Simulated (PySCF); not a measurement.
# C2H5N3Pb: the cost of one run

Computed with PySCF 2.14.0 and routines of our own; the level stands in each step. Atoms count from 0.

### 1 The system as given

11 atoms, charge 0, multiplicity 1; geometry from: GFN2-xTB.

### 2 NMR shieldings: PBE/pcSseg-1 Pb:us-x2c-TZVPall-2c, spin–orbit

What the job is given:

```
{"job": {"kind": "hnmr", "xc": "PBE", "basis": {"default": "pcSseg-1", "Pb": "us-x2c-TZVPall-2c"}, "rel": "so"}, "charge": 0, "multiplicity": 1}
Pb     2.260774    -0.167307    -0.120833
N      0.098358    -0.019748    -0.164591
N     -0.538139     1.071978     0.200189
C     -1.826060     0.797411     0.048150
C     -1.927432    -0.513601    -0.425507
N     -0.697835    -0.994333    -0.546480
H      2.555228    -1.694105     0.628820
H      2.711839     1.211354     0.809757
H      2.741615    -0.106178    -1.780803
H     -2.585055     1.517147     0.273607
H     -2.787869    -1.099948    -0.672256
```

With the program's defaults for keys left out, this is: PBE/pcSseg-1 Pb:us-x2c-TZVPall-2c GIAO NMR shielding, X2C with spin-orbit coupling, screened-nuclear two-electron part, Gaussian nuclei, gas phase.

Run with:

```console
> OMP_NUM_THREADS=1 python heavy_run.py task.json out
```

This one command runs all jobs of the session in turn.

**Question.** How long does this first job take on 1 thread of Arm Neoverse V1, shared host, and how much memory does it need?

About 2.2 min, with a peak of 1.3 GiB.
